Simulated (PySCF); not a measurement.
# C₅H₁₂Si₂: a tour of settings

Aim: see how C₅H₁₂Si₂ (`C=CCC1[SiH2]C[SiH2]1`) answers to the choice of functional, basis, grid and SCF options, and what happens with inputs that are wrong on purpose.

Computed with PySCF 2.14.0, with density-fitted response routines of our own, on a single molecule, in the gas phase or a continuum. Atoms are numbered from 0 throughout.

## 1. The starting structure

19 atoms, charge 0, multiplicity 1; geometry from: GFN2-xTB.

Bonds of the start (Å): C0–C1 1.32, C1–C2 1.49, C2–C3 1.53, C3–Si4 1.93, Si4–C5 1.92, C5–Si6 1.92, Si6–C3 1.93, C0–H7 1.08, C0–H8 1.08, C1–H9 1.08, C2–H10 1.09, C2–H11 1.10, C3–H12 1.09, Si4–H13 1.46, Si4–H14 1.46, C5–H15 1.09, C5–H16 1.09, Si6–H17 1.47, Si6–H18 1.47.

## 2. NMR shieldings: PBE0/pcSseg-1

Job settings and geometry (Å):

```
{"job": {"kind": "nmr", "xc": "PBE0", "basis": "pcSseg-1"}, "charge": 0, "multiplicity": 1}
C      2.851555    -0.201962     1.042787
C      2.234733    -0.273168    -0.122023
C      0.935379    -0.968735    -0.359499
C     -0.150637     0.038931    -0.741776
Si    -0.719804     1.265880     0.628916
C     -2.518268     0.705419     0.255981
Si    -1.937419    -0.641429    -0.977522
H      3.778199     0.332454     1.169213
H      2.458085    -0.686203     1.921697
H      2.653768     0.223686    -0.988676
H      0.636860    -1.512707     0.538786
H      1.058839    -1.695721    -1.169764
H      0.191781     0.571337    -1.633208
H     -0.430517     2.678759     0.371520
H     -0.266058     0.909311     1.973586
H     -3.130161     1.479348    -0.199721
H     -3.077061     0.337437     1.111855
H     -2.473153    -0.539704    -2.337877
H     -2.105926    -2.013682    -0.491736
```

With the program's defaults for keys left out, this is: GIAO PBE0/pcSseg-1 NMR shielding, non-relativistic, gas phase.

On the command line:

```console
$ OMP_NUM_THREADS=1 python probes_run.py task.json out
```

The driver reads the jobs from task.json and runs them one after another.

Log:

```text
coarse grid: 16120 points
cycle   1  E = -776.0564987408  dE =  5.633e-01  |g| = 5.179e-01  |ddm| = 3.883e+00
cycle   2  E = -776.0159665203  dE =  4.053e-02  |g| = 6.377e-01  |ddm| = 1.105e+00
cycle   3  E = -776.1271112062  dE = -1.111e-01  |g| = 6.592e-02  |ddm| = 7.164e-01
cycle   4  E = -776.1280621219  dE = -9.509e-04  |g| = 3.105e-02  |ddm| = 9.939e-02
cycle   5  E = -776.1282953127  dE = -2.332e-04  |g| = 9.856e-03  |ddm| = 3.223e-02
cycle   6  E = -776.1283188161  dE = -2.350e-05  |g| = 2.682e-03  |ddm| = 1.032e-02
cycle   7  E = -776.1283206483  dE = -1.832e-06  |g| = 4.138e-04  |ddm| = 2.702e-03
final grid: 144360 points
cycle   8  E = -776.1700177217  dE = -3.219e-05  |g| = 7.822e-03  |ddm| = 2.574e-02
cycle   9  E = -776.1700087368  dE =  8.985e-06  |g| = 9.684e-03  |ddm| = 1.719e-02
cycle  10  E = -776.1700338769  dE = -2.514e-05  |g| = 1.115e-03  |ddm| = 1.007e-02
cycle  11  E = -776.1700341775  dE = -3.007e-07  |g| = 3.044e-04  |ddm| = 1.217e-03
cycle  12  E = -776.1700341989  dE = -2.139e-08  |g| = 9.511e-05  |ddm| = 2.855e-04
cycle  13  E = -776.1700342011  dE = -2.131e-09  |g| = 2.571e-05  |ddm| = 9.833e-05
cycle  14  E = -776.1700342012  dE = -1.642e-10  |g| = 4.937e-06  |ddm| = 3.224e-05
converged SCF energy = -776.1700342012

GIAO shielding tensors (ppm)
atom      isotropic    diamagn.    paramagn.     s11        s22        s33       span
  0 C       66.896     253.511    -186.615    -41.596     85.105    157.180    198.776
  1 C       37.024     257.367    -220.343    -86.172     45.084    152.158    238.330
  2 C      146.919     245.327     -98.408    131.905    143.241    165.609     33.704
  3 C      168.085     258.306     -90.221    138.791    175.824    189.640     50.849
  4 Si     380.020     881.756    -501.736    348.765    363.238    428.058     79.293
  5 C      197.356     259.245     -61.889    182.275    203.342    206.451     24.176
  6 Si     379.274     881.526    -502.252    344.708    363.886    429.229     84.521
  7 H       26.544      28.386      -1.842     23.748     25.499     30.385      6.637
  8 H       26.405      31.810      -5.404     22.770     25.826     30.620      7.850
  9 H       25.795      31.498      -5.702     22.916     25.614     28.856      5.940
 10 H       29.599      33.108      -3.508     26.078     29.480     33.240      7.163
 11 H       29.186      30.646      -1.459     24.631     28.064     34.863     10.232
 12 H       30.289      34.180      -3.891     26.520     30.108     34.240      7.720
 13 H       26.971      30.689      -3.717     23.494     25.120     32.299      8.804
 14 H       27.125      31.447      -4.322     23.659     26.594     31.121      7.461
 15 H       31.238      30.173       1.066     27.264     27.544     38.907     11.643
 16 H       31.299      30.806       0.493     27.029     27.406     39.463     12.434
 17 H       26.795      29.972      -3.177     23.568     24.593     32.223      8.655
 18 H       27.051      30.294      -3.243     24.215     25.405     31.534      7.319
```

Wall time 48 s (1 thread of Arm Neoverse N1, shared host); peak memory 0.86 GiB.

Shifts follow as δ = σ(reference) − σ, with reference shieldings (ppm) from runs at the same level and on the same kind of geometry: 1H TMS 31.72, 13C TMS 186.9, 29Si TMS 349.2. The references are single molecules in the gas phase. Atoms listed in one row are averaged.

```tsv
atoms	environment	σ (ppm)	δ (ppm)	δ scaled to CDCl3
C1	alkene CH	37.0	149.9	144.4
C0	terminal =CH2 carbon	66.9	120.0	115.2
C2	allylic sp3 CH2	146.9	40.0	37.1
C3	sp3 CH bonded to 2 Si	168.1	18.8	16.5
C5	sp3 CH2 bonded to 2 Si	197.4	-10.4	-12.1
H9	hydrogen on an alkene CH	25.80	5.92	5.69
H8	hydrogen on a terminal =CH2 carbon	26.41	5.31	5.11
H7	hydrogen on a terminal =CH2 carbon	26.54	5.17	4.98
H13, H17	hydrogen on a silicon bonded to 2 C, in a 4-membered ring	26.88	4.83	–
H14, H18	hydrogen on a silicon bonded to 2 C, in a 4-membered ring	27.09	4.63	–
H10, H11	hydrogen on an allylic sp3 CH2	29.39	2.32	2.30
H12	hydrogen on an sp3 CH bonded to 2 Si	30.29	1.43	1.45
H15	hydrogen on an sp3 CH2 bonded to 2 Si	31.24	0.48	0.56
H16	hydrogen on an sp3 CH2 bonded to 2 Si	31.30	0.42	0.50
Si4, Si6	silicon bonded to 2 C, 2 H, in a 4-membered ring	379.6	-30.5	–
```

The scaled column applies a straight-line fit of computed shieldings to shifts measured in CDCl3 (root-mean-square error 0.16 ppm for H, 1.9 ppm for C).

The run also stored atomic charges by several schemes (e):

```tsv
atoms	Mulliken	IAO	Hirshfeld	ESP fit
C0	-0.15	-0.33	-0.11	-0.52
C1	-0.24	-0.13	-0.04	-0.04
C2	-0.11	-0.24	-0.07	-0.24
C3	-0.82	-0.64	-0.19	-0.18
Si4, Si6	0.69	0.74	0.34	0.45
C5	-0.83	-0.83	-0.26	-0.53
```

Mayer bond orders: C0–C1 1.98, C1–C2 1.04, C2–C3 1.00, C3–Si4 0.87, Si4–C5 0.90, C5–Si6 0.92, Si6–C3 0.88.

Ring of atoms C3, Si4, C5, Si6: NICS(0) 0.0, NICS(1) -1.0, NICS(1)zz 5.0 ppm (means of both faces). The ring holds saturated atoms, so no π current runs round it: these values come from its σ bonds, any local π bonds and neighbouring rings, and say nothing of aromaticity.

## 3. TDDFT and polarisability: PBE0/def2-SVPD

Same as in step 2 but for these lines:

```diff
@@ -1,2 +1,2 @@
-{"job": {"kind": "nmr", "xc": "PBE0", "basis": "pcSseg-1"}, "charge": 0, "multiplicity": 1}
+{"job": {"kind": "uv", "xc": "PBE0", "basis": "def2-SVPD", "nstates": 6, "ntriplets": 2}, "charge": 0, "multiplicity": 1}
 C      2.851555    -0.201962     1.042787
```

Level: TDDFT PBE0/def2-SVPD, vertical, gas phase, core orbitals frozen in the response.

Log:

```text
coarse grid: 16120 points
cycle   1  E = -775.7339723298  dE =  5.132e-01  |g| = 4.977e-01  |ddm| = 5.969e+00
cycle   2  E = -775.6925692797  dE =  4.140e-02  |g| = 6.200e-01  |ddm| = 1.722e+00
cycle   3  E = -775.8015785789  dE = -1.090e-01  |g| = 6.454e-02  |ddm| = 9.323e-01
cycle   4  E = -775.8024948823  dE = -9.163e-04  |g| = 3.372e-02  |ddm| = 1.825e-01
cycle   5  E = -775.8027858844  dE = -2.910e-04  |g| = 9.437e-03  |ddm| = 6.235e-02
cycle   6  E = -775.8028087035  dE = -2.282e-05  |g| = 2.570e-03  |ddm| = 1.816e-02
cycle   7  E = -775.8028104478  dE = -1.744e-06  |g| = 4.594e-04  |ddm| = 5.375e-03
final grid: 144360 points
cycle   8  E = -775.9047851331  dE = -3.427e-05  |g| = 7.583e-03  |ddm| = 1.372e-01
cycle   9  E = -775.9047754257  dE =  9.707e-06  |g| = 9.608e-03  |ddm| = 2.649e-02
cycle  10  E = -775.9048009799  dE = -2.555e-05  |g| = 1.063e-03  |ddm| = 1.438e-02
cycle  11  E = -775.9048012825  dE = -3.025e-07  |g| = 2.173e-04  |ddm| = 2.014e-03
cycle  12  E = -775.9048012928  dE = -1.032e-08  |g| = 9.803e-05  |ddm| = 5.072e-04
cycle  13  E = -775.9048012953  dE = -2.510e-09  |g| = 2.183e-05  |ddm| = 1.899e-04
cycle  14  E = -775.9048012954  dE = -1.276e-10  |g| = 5.194e-06  |ddm| = 5.956e-05
converged SCF energy = -775.9048012954

Static polarisability (au): isotropic 111.614, principal 92.364 107.522 134.956

Singlet excitations
state   eV       nm        f      main configurations
  1   6.0896    203.6   0.02442   H-1->L 0.76, H->L 0.18
  2   6.3106    196.5   0.04407   H->L 0.72, H-1->L 0.19
  3   6.6989    185.1   0.03231   H-1->L+1 0.41, H->L+1 0.34, H->L+2 0.08
  4   6.7928    182.5   0.00909   H-1->L+1 0.43, H-2->L 0.25, H->L+2 0.16
  5   6.8418    181.2   0.01244   H-2->L 0.46, H->L+2 0.44
  6   6.8975    179.8   0.04115   H-1->L+2 0.66, H-3->L 0.10, H->L+1 0.09

Triplet excitations (Tamm-Dancoff, eV): 4.4528 5.7906
```

It took 75 s on 1 thread of Arm Neoverse N1, shared host; peak memory 0.91 GiB.

Frontier orbitals and where they lie:

```tsv
orbital	eV	atoms
HOMO−3	-8.28	C5 30 %, Si6 19 %, C3 10 %
HOMO−2	-8.15	C5 32 %, Si4 20 %, C3 14 %
HOMO−1	-7.62	C3 30 %, Si4 17 %, Si6 12 %
HOMO	-7.36	C0 31 %, C1 27 %, C3 13 %
LUMO	-0.19	Si6 20 %, Si4 13 %, C3 9 %
LUMO+1	0.35	C1 23 %, C0 20 %, Si4 8 %
LUMO+2	0.46	Si6 20 %, Si4 19 %, C5 8 %
```

With each of the 6 states as a Gaussian band of 0.4 eV half-width at 1/e, the curve within the window shown has maxima at 184 nm (ε 4,200) L/(mol cm). Beyond the last state computed it falls off for lack of states. The curve at chosen wavelengths:

nm, ε (L/mol/cm) and a bar:
```
      172       1600 ###########
      174       2225 ###############
      176       2857 ####################
      178       3418 ########################
      180       3843 ###########################
      183       4165 ##############################
      185       4192 ##############################
      187       4117 #############################
      189       3985 ############################
      191       3831 ###########################
      193       3670 ##########################
      195       3500 #########################
      197       3311 #######################
      200       2968 #####################
      202       2694 ###################
      204       2388 #################
      206       2065 ##############
      208       1739 ############
      210       1426 #########
      212       1139 #######
      214        887 #####
      217        582 ###
      219        426 ##
      221        305 #
      223        214 
      225        147
```

Further results of this job:

```tsv
property	computed
dipole moment (D)	0.33
polarisability (Å³)	16.54
HOMO–LUMO gap (eV)	7.16
−ε(HOMO) (eV)	7.36
```

## 4. NMR shieldings: SCAN/6-31G

Same as in step 3 but for these lines:

```diff
@@ -1,2 +1,2 @@
-{"job": {"kind": "uv", "xc": "PBE0", "basis": "def2-SVPD", "nstates": 6, "ntriplets": 2}, "charge": 0, "multiplicity": 1}
+{"job": {"kind": "nmr", "xc": "SCAN", "basis": "6-31G", "pop": true, "scf": {"conv": 0.01, "max_cycle": 67}}, "charge": 0, "multiplicity": 1}
 C      2.851555    -0.201962     1.042787
```

Method: SCAN/6-31G.

Log:

```text
NotImplementedError: meta-GGA GIAO
```

It took 15 s on 1 thread of Arm Neoverse N1, shared host; peak memory 0.49 GiB.

Why it failed: This response code has no terms for the kinetic-energy density, so it refuses meta-GGA functionals here. The remedy is to take a GGA or a hybrid, or another code.

(Part 1 of 2 ends here.)
